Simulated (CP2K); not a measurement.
**C2H5BBrP (SMILES C=CB(P)Br): GFN0-xTB**

What is the energy difference between two shapes of C2H5BBrP at GFN0-xTB? 

The calculation is run with CP2K 2026.2.

5 further runs of the same task are left out: 2 that didn't finish, 3 set aside as unsound or not needed.

## (1) The molecule

The species is C2H5BBrP (10 atoms), meant as a singlet with charge 0. As SMILES, `C=CB(P)Br`. The coordinates come from a GFN2-xTB relaxation. This is one conformer, not always the lowest.

Bond lengths: C1–C2 1.335 Å, C2–B3 1.546 Å, B3–P4 1.940 Å, B3–Br5 1.874 Å, C1–H6 1.078 Å, C1–H7 1.080 Å, C2–H8 1.087 Å, P4–H9 1.389 Å, P4–H10 1.389 Å. Some angles: C1–C2–B3 124.9°, C2–B3–P4 121.4°, C2–B3–Br5 120.3°, P4–B3–Br5 118.3°, C1–C2–H8 117.3°, B3–C2–H8 117.9°, C2–C1–H6 122.4°, C2–C1–H7 121.6°, B3–P4–H9 93.9°, B3–P4–H10 94.2°.

## (2) Energy and gradient at GFN0-xTB

Contents of molecule.xyz:

```xyz
10

C     -0.828600     0.374350     1.649470
C     -0.165500    -0.186320     0.635580
B      0.081310     0.482430    -0.736330
P      1.069380    -0.423800    -2.138710
Br    -0.577040     2.202980    -1.080850
H     -0.979100    -0.129680     2.590870
H     -1.247550     1.366380     1.571520
H      0.227400    -1.187420     0.790890
H      0.360660    -1.610990    -2.001440
H      2.059050    -0.887940    -1.281000
```

Contents of qs.inp:

```
&GLOBAL
   PROJECT_NAME qs
   RUN_TYPE ENERGY_FORCE
   PRINT_LEVEL MEDIUM
&END GLOBAL

&FORCE_EVAL
   METHOD QUICKSTEP
   &DFT
      &QS
         METHOD XTB
         EPS_DEFAULT 1.0E-10
         &XTB
            GFN_TYPE 0
            CHECK_ATOMIC_CHARGES F
         &END XTB
      &END QS
      &POISSON
         PERIODIC NONE
         POISSON_SOLVER ANALYTIC
      &END POISSON
      &SCF
         SCF_GUESS ATOMIC
         EPS_SCF 1.0E-07
         MAX_SCF 150
         ADDED_MOS 4
         &DIAGONALIZATION
            ALGORITHM STANDARD
         &END DIAGONALIZATION
         &MIXING
            METHOD DIRECT_P_MIXING
            ALPHA 0.4
         &END MIXING
         &SMEAR ON
            METHOD FERMI_DIRAC
            ELECTRONIC_TEMPERATURE [K] 300
         &END SMEAR
      &END SCF
      &PRINT
         &MOMENTS
            PERIODIC F
            REFERENCE COM
            MAX_MOMENT 1
         &END MOMENTS
         &MO ON
            ENERGIES T
            OCCUPATION_NUMBERS T
            NDIGITS 6
            &EACH
               QS_SCF 0
            &END EACH
            ADD_LAST NUMERIC
         &END MO
         &HIRSHFELD OFF
         &END HIRSHFELD
      &END PRINT
   &END DFT
   &SUBSYS
      &CELL
         ABC 15.3 15.8 16.7
         PERIODIC NONE
      &END CELL
      &TOPOLOGY
         COORD_FILE_NAME molecule.xyz
         COORD_FILE_FORMAT XYZ
         &CENTER_COORDINATES
         &END CENTER_COORDINATES
      &END TOPOLOGY
   &END SUBSYS
   &PRINT
      &FORCES ON
      &END FORCES
   &END PRINT
&END FORCE_EVAL
```

The run is started by

```sh
OMP_NUM_THREADS=1 cp2k.psmp qs.inp > qs.out
```

Standard output:

```text
CP2K| version string:                                       CP2K version 2026.2
 CP2K| Input file name                                                    qs.inp

 GLOBAL| Basis set file name                                           BASIS_SET
 GLOBAL| Potential file name                                           POTENTIAL
 GLOBAL| Coordinate file name                                       molecule.xyz
 GLOBAL| Method name                                                        CP2K
 GLOBAL| Project name                                                         qs
 GLOBAL| Run type                                                   ENERGY_FORCE
 GLOBAL| FFT library                                                       FFTW3
 GLOBAL| Diagonalization library                                       ScaLAPACK
 GLOBAL| Global print level                                               MEDIUM
 GLOBAL| Total number of message passing processes                             1
 GLOBAL| Number of threads for this process                                    1
 GLOBAL| CPU model name                                                  UNKNOWN

 CELL| Volume [angstrom^3]:                                          4037.058000
 CELL| Vector a [angstrom]:      15.300     0.000     0.000   |a| =    15.300000
 CELL| Vector b [angstrom]:       0.000    15.800     0.000   |b| =    15.800000
 CELL| Vector c [angstrom]:       0.000     0.000    16.700   |c| =    16.700000
 CELL| Angle (b,c), alpha [degree]:                                    90.000000
 CELL| Angle (a,c), beta  [degree]:                                    90.000000
 CELL| Angle (a,b), gamma [degree]:                                    90.000000
 CELL| Numerically orthorhombic:                                             YES
 CELL| Periodicity                                                          NONE

 GENERATE|  Preliminary Number of Bonds generated:                             0
 GENERATE|  Achieved consistency in connectivity generation.

 xTB| Parameter file                                             xTB0_parameters
 xTB| Basis expansion STO-NG                                                   6
 xTB| Basis expansion STO-NG for Hydrogen                                      4
 xTB| Repulsive pair potential accuracy                               0.1000E-09
 xTB| Repulsive enhancement factor                                     -0.090000
 xTB| Halogen interaction potential                                            T
 xTB| Halogen interaction potential cutoff radius                         20.000
 xTB| Nonbonded interactions                                                   F
 xTB| vdW potential type:                                                  DFTD4
 xTB| D4 Dispersion: Parameter                                         dftd3.dat
 xTB| Huckel constants ks kp kd                        2.000     2.487     2.270
 xTB| Huckel constants ksp k2sh                                  2.243     1.124
 xTB| Mataga-Nishimoto exponent                                            2.000
 xTB| Repulsion potential exponent                                         1.500
 xTB| Coordination number scaling kcn(s) kcn(p) kc     0.006    -0.003    -0.005
 xTB| Electronegativity scaling                                            0.000
 xTB| Halogen potential scaling kxr kx2                          1.300     0.440
 xTB| SCC mixer:                                                       NONE
 xTB| tblite accuracy:                                                 1.000E+00
 xTB| tblite SCC mixer damping:                                            0.400
 xTB| tblite SCC mixer iterations:                                           250
 xTB| tblite SCC mixer memory:                                               250
 xTB| tblite SCC mixer solver:                                         GVD
 xTB| tblite SCC mixer omega0:                                         1.000E-02
 xTB| tblite SCC mixer min weight:                                     1.000E+00
 xTB| tblite SCC mixer max weight:                                     1.000E+05
 xTB| tblite SCC mixer weight factor:                                  1.000E-02

 vdW POTENTIAL|                                                   Pair Potential
 vdW POTENTIAL|          DFT-D4(Version 4.0)
 vdW POTENTIAL|          see
 vdW POTENTIAL|          E. Caldeweyher et al, PCCP 22: 8499 (2020)
 vdW POTENTIAL|          E. Caldeweyher et al, JCP 150: 154122 (2019)
 vdW POTENTIAL|          E. Caldeweyher et al, JCP 147: 034112 (2017)

 ATOMIC KIND INFORMATION

  1. Atomic kind: C                                     Number of atoms:       2

     Orbital Basis Set                                             Carbon_STO-6G

       Number of orbital shell sets:                                           2
       Number of orbital shells:                                               2
       Number of primitive Cartesian functions:                               12
       Number of Cartesian basis functions:                                    4
       Number of spherical basis functions:                                    4
       Norm type:                                                              2

     AE Potential information for                                         Carbon
       Gaussian exponent of the core charge distribution:               3.373250
       Electronic configuration (s p d ...):                       2   2   0   0

  2. Atomic kind: B                                     Number of atoms:       1

     Orbital Basis Set                                              Boron_STO-6G

       Number of orbital shell sets:                                           2
       Number of orbital shells:                                               2
       Number of primitive Cartesian functions:                               12
       Number of Cartesian basis functions:                                    4
       Number of spherical basis functions:                                    4
       Norm type:                                                              2

     AE Potential information for                                          Boron
       Gaussian exponent of the core charge distribution:               2.974420
       Electronic configuration (s p d ...):                       2   1   0   0

  3. Atomic kind: P                                     Number of atoms:       1

     Orbital Basis Set                                         Phosphorus_STO-6G

       Number of orbital shell sets:                                           3
       Number of orbital shells:                                               3
       Number of primitive Cartesian functions:                               18
       Number of Cartesian basis functions:                                   10
       Number of spherical basis functions:                                    9
       Norm type:                                                              2

     AE Potential information for                                     Phosphorus
       Gaussian exponent of the core charge distribution:               1.779993
       Electronic configuration (s p d ...):                       2   3   0   0

  4. Atomic kind: Br                                    Number of atoms:       1

     Orbital Basis Set                                            Bromine_STO-6G

       Number of orbital shell sets:                                           3
       Number of orbital shells:                                               3
       Number of primitive Cartesian functions:                               18
       Number of Cartesian basis functions:                                   10
       Number of spherical basis functions:                                    9
       Norm type:                                                              2

     AE Potential information for                                        Bromine
       Gaussian exponent of the core charge distribution:               1.538935
       Electronic configuration (s p d ...):                       2   5   0   0

  5. Atomic kind: H                                     Number of atoms:       5

     Orbital Basis Set                                           Hydrogen_STO-4G

       Number of orbital shell sets:                                           2
       Number of orbital shells:                                               2
       Number of primitive Cartesian functions:                               16
       Number of Cartesian basis functions:                                    2
       Number of spherical basis functions:                                    2
       Norm type:                                                              2

     AE Potential information for                                       Hydrogen
       Gaussian exponent of the core charge distribution:              12.500000
       Electronic configuration (s p d ...):                       1   0   0   0

 MOLECULE KIND INFORMATION

 All atoms are their own molecule, skipping detailed information

 TOTAL NUMBERS AND MAXIMUM NUMBERS

  Total number of            - Atomic kinds:                                   5
                             - Atoms:                                         10
                             - Shell sets:                                    22
                             - Shells:                                        22
                             - Primitive Cartesian functions:                152
                             - Cartesian basis functions:                     42
                             - Spherical basis functions:                     40

  Maximum angular momentum of the orbital basis functions:                     2

 MODULE QUICKSTEP: ATOMIC COORDINATES IN ANGSTROM

   Atom Kind Element         X             Y             Z       Z(eff)     Mass
      1    1 C     6      6.415650      7.978355      9.773390   4.0000  12.0107
      2    1 C     6      7.078750      7.417685      8.759500   4.0000  12.0107
      3    2 B     5      7.325560      8.086435      7.387590   3.0000  10.8110
[... 6 lines of this table left out ...]
     10    5 H     1      9.303300      6.716065      6.842920   1.0000   1.0079

                        added MOs                                         4    0
                        --------------------------------------------------------
                        Smear method:                                FERMI_DIRAC
                        Electronic temperature [K]:                        300.0
                        Electronic temperature [a.u.]:                  9.50E-04
                        Accuracy threshold:                             1.00E-10
                        --------------------------------------------------------
                        No outer SCF

 PW_GRID| Information for grid number                                          1
 PW_GRID| Cutoff [a.u.]                                                      1.0
 PW_GRID| spherical cutoff:                                                   NO
 PW_GRID|   Bounds   1             -7       7                Points:          15
 PW_GRID|   Bounds   2             -7       7                Points:          15
 PW_GRID|   Bounds   3             -7       7                Points:          15
 PW_GRID| Volume element (a.u.^3)   8.072         Volume (a.u.^3)     27243.4181
 PW_GRID| Grid span                                                    FULLSPACE

 POISSON| Solver                                                        ANALYTIC
 POISSON| Periodicity                                                       NONE

 EEQ| Molecular solver time[s]                                             0.000

 Extrapolation method: initial_guess

 Number of electrons:                                                         28
 Number of occupied orbitals:                                                 14
 Number of molecular orbitals:                                                18

 Number of orbital functions:                                                 40
 Number of independent orbital functions:                                     40

 MO| EIGENVALUES AND OCCUPATION NUMBERS
 MO|
 MO|  Index      Eigenvalue [a.u.]        Eigenvalue [eV]             Occupation
 MO|      1              -0.730987             -19.891163               2.000000
 MO|      2              -0.635339             -17.288465               2.000000
 MO|      3              -0.625110             -17.010106               2.000000
[... 14 lines of this table left out ...]
 MO|     18              -0.185160              -5.038446               0.000000
 MO| Sum:                                                              28.000000
 MO| E(Fermi):           -0.331100 a.u.         -9.009685 eV
 MO| Band gap:            0.096074 a.u.          2.614301 eV

 Diagonalization                       Time:      0.00            -14.3741038194
  Core Hamiltonian energy:                                    -14.49516343390926
  Repulsive potential energy:                                   0.15720639814812
  SRB Correction energy:                                       -0.01286971467947
  Charge equilibration energy:                                 -0.03300709887731
  Dispersion energy:                                           -0.00313968476638
  Electronic entropic energy:                                  -0.00000000000000
  Fermi energy:                                                -0.33109985214825

  Total energy:                                               -14.37410381940483

 MULLIKEN POPULATION ANALYSIS

  # Atom   Element   Kind        Atomic population                    Net charge
       1     C          1                 3.853561                      0.146439
       2     C          1                 4.276590                     -0.276590
       3     B          2                 2.148938                      0.851062
[... 6 lines of this table left out ...]
      10     H          5                 1.078947                     -0.078947
 # Total charge                          28.000000                     -0.000000

 TB_DIPOLE| Dipole type                                             non-periodic
 TB_DIPOLE| Ref. Point [Bohr]      13.39353378      16.47426217      13.70432375
 TB_DIPOLE| Moment [a.u.]          -0.11971703      -0.05009035       0.38273005
 TB_DIPOLE| Moment [Debye]         -0.30429030      -0.12731695       0.97280267
 TB_DIPOLE| Derivative [a.u.]       0.00000000       0.00000000       0.00000000

 MO| EIGENVALUES AND OCCUPATION NUMBERS
 MO|
 MO|  Index      Eigenvalue [a.u.]        Eigenvalue [eV]             Occupation
 MO|      1              -0.730987             -19.891163               2.000000
 MO|      2              -0.635339             -17.288465               2.000000
 MO|      3              -0.625110             -17.010106               2.000000
[... 14 lines of this table left out ...]
 MO|     18              -0.185160              -5.038446               0.000000
 MO| Sum:                                                              28.000000
 MO| E(Fermi):           -0.331100 a.u.         -9.009685 eV
 MO| Band gap:            0.096074 a.u.          2.614301 eV

 EEQ| Molecular solver time[s]                                             0.000
 EEQ| Molecular solver time[s]                                             0.000

 ENERGY| Total FORCE_EVAL ( QS ) energy [hartree]            -14.374103819404828

 FORCES| Atomic forces [hartree/bohr]
 FORCES|   Atom     x               y               z               |f|
 FORCES|      1  7.04562937E-03 -5.81350660E-03 -1.09642867E-02   1.42707160E-02
 FORCES|      2 -2.69679905E-03  4.15928695E-03  2.04328225E-03   5.36165976E-03
 FORCES|      3  3.75506219E-03 -1.05393938E-02  3.02964337E-03   1.15912921E-02
[... 7 lines of this table left out ...]
 FORCES| Sum     2.59341160E-16  2.79073639E-16  4.90059382E-17
 FORCES| Total atomic force                                       3.84111332E-16

 MEMORY| Estimated peak process memory [MiB]                                 141

 -------------------------------------------------------------------------------
 ----                             MULTIGRID INFO                            ----
 -------------------------------------------------------------------------------
 total grid count     :          5852              cutoff [a.u.]            1.00

 -------------------------------------------------------------------------------
 -                                                                             -
 -                                T I M I N G                                  -
 -                                                                             -
 -------------------------------------------------------------------------------
 SUBROUTINE                       CALLS  ASD         SELF TIME        TOTAL TIME
                                MAXIMUM       AVERAGE  MAXIMUM  AVERAGE  MAXIMUM
 CP2K                                 1  1.0    0.004    0.004    0.037    0.037
 qs_init_subsys                       1  2.0    0.004    0.004    0.018    0.018
 qs_forces                            1  2.0    0.000    0.000    0.012    0.012
 parser_read_line                  1354  3.0    0.000    0.000    0.009    0.009
 qs_energies                          1  3.0    0.000    0.000    0.009    0.009
 parser_read_line_low                 6  4.5    0.008    0.008    0.008    0.008
 build_gfn0_xtb_matrices              2  4.0    0.004    0.004    0.005    0.005
 qs_env_setup                         1  3.0    0.000    0.000    0.003    0.003
 qs_energies_init_hamiltonians        1  4.0    0.000    0.000    0.003    0.003
 qs_env_rebuild_pw_env                3  3.7    0.000    0.000    0.003    0.003
 pw_env_rebuild                       1  5.0    0.000    0.000    0.003    0.003
 cp_dbcsr_plus_fm_fm_t                3  7.0    0.000    0.000    0.003    0.003
 topology_control                     1  2.0    0.000    0.000    0.002    0.002
 init_scf_run                         1  4.0    0.000    0.000    0.002    0.002
 compute_max_radius                   1  6.0    0.002    0.002    0.002    0.002
 -------------------------------------------------------------------------------

 -------------------------------------------------------------------------------
```

Run time: 0.42 s. Hardware: 1 thread of Arm Neoverse N1, shared host; peak memory 0.14 GiB.

(Continued in part 2 of 2.)
